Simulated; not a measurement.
# 8 HCOOH in a periodic box: molecular dynamics, part 3 of 3

The plan is to see how the packed molecules move, order and perhaps react. The start is relaxed first. Runs: 250 steps of 0.5 fs under a Langevin thermostat at 350 K; 260 steps of 0.5 fs under a Langevin thermostat and barostat at 350 K and 5 GPa. The molecules were packed at random to 1.213 g/cm³.

DFT PBE+D3(BJ), plane waves, PAW, scalar-relativistic, no spin polarisation. The steps go on from the part before.

**11. Positions and forces**

Extended XYZ, with forces in eV/Å:

```xyz
40
Lattice="6.864 0.000 0.000 0.000 6.864 0.000 0.000 0.000 6.864" Properties=species:S:1:pos:R:3:forces:R:3 pbc="T T T" time_fs=65.0 T=632 dE=2.8674
O     0.934    3.088    1.561    0.765   -0.494   -2.163
C     0.071    4.047    1.329   -0.785   -0.121   -0.590
O    -0.736    4.002    0.409    0.087   -0.322   -0.090
H     1.181    2.658    0.610    0.020    0.188    1.879
H     0.128    4.842    2.027   -0.085    0.615    0.756
O     3.972    3.183    4.662   -0.195    0.763    1.036
C     4.770    3.442    3.702    1.296    0.325    0.414
O     5.170    4.584    3.390    0.358   -0.870    0.345
H     3.875    4.050    5.356   -0.235   -1.224   -1.278
H     5.295    2.579    3.259   -0.724    0.044   -0.071
O     3.409    0.190    3.764    0.638    0.248    0.912
C     3.363   -0.553    2.732   -2.329    1.552   -0.987
O     2.457   -0.472    1.852    0.559   -0.501    0.071
H     2.503    0.710    4.128    0.041   -0.205   -0.581
H     4.143   -1.258    2.647    0.926   -0.487   -0.324
O     7.053   -0.106    2.587   -1.923    1.412   -0.294
C     6.348    0.778    1.874    1.593   -2.294   -0.165
O     6.577    1.045    0.709    0.804    0.492    0.156
H     7.989   -0.328    2.205    0.493    0.556   -0.360
H     5.482    1.125    2.386   -0.885    0.318    0.791
O    -0.174    5.685    5.083   -0.293   -0.392   -0.096
C     0.969    5.120    4.766    1.005   -0.015    1.266
O     1.164    4.334    3.855   -0.082   -0.355   -0.932
H    -0.890    5.306    4.443    0.495    0.356    0.280
H     1.872    5.300    5.412   -1.260    0.596    0.000
O     4.977    6.158    7.340   -1.578    1.423   -0.156
C     3.917    6.168    6.573    1.273    1.115   -0.135
O     3.470    5.095    6.160   -0.674    0.091   -0.344
H     5.313    5.229    7.411    0.556   -1.086   -0.200
H     3.625    7.250    6.251   -0.206   -1.766    0.508
O     6.425    2.082    5.358   -0.775    0.180   -0.268
C     7.366    1.726    4.548    0.282    1.588    0.231
O     8.289    0.983    4.803    0.730   -1.032    1.088
H     6.357    1.717    6.318    0.505   -0.388   -0.667
H     7.419    2.359    3.659   -0.461   -0.189   -0.288
O     3.309    3.147    1.892   -0.164    2.198    2.405
C     3.555    2.487    0.845    0.079   -1.361   -2.163
O     2.803    2.227   -0.098   -0.315    0.202    0.652
H     2.425    3.625    1.982    0.177   -0.823   -0.272
H     4.582    2.131    0.889    0.291   -0.339   -0.365
40
Lattice="7.154 0.000 0.000 0.000 7.154 0.000 0.000 0.000 7.154" Properties=species:S:1:pos:R:3:forces:R:3 pbc="T T T" time_fs=130.0 T=535 dE=1.1696
O     1.140    3.672    1.535    1.579   -2.123   -0.277
C     0.062    4.372    1.221   -0.005   -0.955    0.347
O    -0.707    3.957    0.382   -0.818    0.614   -0.404
H     1.278    2.737    0.986   -0.928    2.422    0.958
H    -0.059    5.282    1.861    0.158   -0.580   -0.532
O     3.973    3.112    4.599   -0.248   -0.126    0.359
C     5.090    3.304    3.967    0.875   -0.273    0.479
O     5.741    4.343    3.880   -0.599   -0.425   -1.002
H     3.823    3.836    5.256   -0.460    0.828    0.051
H     5.492    2.355    3.647    0.090   -0.377   -0.743
O     3.859    0.146    3.761    1.448   -1.432   -0.749
C     3.469   -0.671    2.790    1.115    0.788    0.708
O     2.448   -0.599    2.161   -2.260    0.118   -0.339
H     3.101    0.623    4.155   -0.971    0.820    0.320
H     4.202   -1.403    2.503    0.985   -0.528    0.067
O     6.900   -0.102    2.875    1.660    0.003    0.401
C     6.633    0.697    1.852    2.028   -0.299   -0.356
O     7.544    0.954    1.068   -0.721    0.588   -0.722
H     7.981   -0.226    2.791   -1.845   -0.038    0.012
H     5.632    1.083    1.771   -0.700    0.065    0.228
O    -0.371    5.780    5.460   -0.933    0.376   -0.300
C     0.885    5.396    5.550   -1.281    0.678    2.228
O     1.434    4.927    4.616    2.155   -1.445   -2.362
H    -0.777    5.303    4.557    0.207    0.885    1.738
H     1.280    5.486    6.596    0.151    0.193   -0.678
O     5.012    6.684    7.148    0.776   -0.789    0.045
C     3.839    6.267    6.704   -0.902    0.980   -1.713
O     3.582    5.161    6.245    0.460   -0.113    0.782
H     5.758    6.011    6.874   -1.103    0.629    0.029
H     3.095    7.135    6.536    0.872   -1.002    0.933
O     6.982    1.782    5.339    0.133   -1.169    1.030
C     8.155    1.797    4.749    0.230    1.195    0.549
O     9.052    0.999    4.969   -0.814   -0.277   -0.297
H     7.090    1.045    6.004   -0.751    0.214    0.002
H     8.219    2.761    4.245    0.548    0.118   -0.959
O     3.859    3.116    1.800   -0.786   -0.553   -1.019
C     3.870    2.567    0.517   -0.569    0.658    1.686
O     2.907    2.053    0.009   -0.632   -0.030    0.096
H     2.909    3.094    2.156    1.167    0.183   -0.592
H     4.836    2.648    0.045    0.689    0.177   -0.002
```

On run 2: Against a set 350 K the second half averages 572 K with a spread of 56 K (in equilibrium 40 atoms would scatter by about 45 K, over a far longer run). The conserved energy strays from its start by at most 0.12 meV/atom, 0.2 % of the mean kinetic energy, which is good for a step of 0.5 fs. Over the second half H atoms stand 0.7 Å (root mean square) from where they began, and the farthest move is 1.7 Å. The volume changes by -27.4 % from first to last step, and is still moving at the end, so it is no equilibrium value.

**12. Outcome**

This closing draws on all 3 parts. Changes of volume or cell count from the first structure of part 1.

```
                                     quantity                                    value
                      relaxation of the start                 14 moves, 2.963 eV lower
                                run 1: length                      250 steps of 0.5 fs
      run 1: temperature, first and last step                            341 and 289 K
              run 1: temperature, second half            mean 307 K, from 254 to 359 K
         run 1: potential energy, second half  +32 meV/atom from this run's first step
 run 1: mean square displacement, second half             H 0.250, O 0.081, C 0.077 Å²
                                run 2: length                      260 steps of 0.5 fs
      run 2: temperature, first and last step                            341 and 535 K
              run 2: temperature, second half            mean 572 K, from 471 to 669 K
         run 2: potential energy, second half  +68 meV/atom from this run's first step
run 2: largest change of the conserved energy                            0.12 meV/atom
           run 2: volume, first and last step                   12.60 and 9.15 Å³/atom
 run 2: mean square displacement, second half             H 0.509, O 0.214, C 0.182 Å²
```

Mean temperatures of the second halves: 307 K, 572 K. In the last run: the volume changes by -27.4 % from first to last step, and is still moving at the end, so it is no equilibrium value. 130 fs on 40 atoms is far too short and small for converged averages. The nuclei move classically, without zero-point motion, which matters most for hydrogen. Accuracy level and mesh were kept low to afford the steps.

Wall-clock times with 40 atoms in the input: PBE-D3(BJ) relaxation, 58 s; PBE-D3(BJ) dynamics run (2 runs), 12 to 14 min each. They ran on one thread of Arm Neoverse V2. Launch command: `dft run input.yaml --threads 1 --pin off --max-ram 3072MiB --backend cpu --events-out ev --progress --plain --runs-dir out`. The times give a sense of scale, and aren't a controlled comparison. The hosts were shared, so the times are rough. The program was a development build.
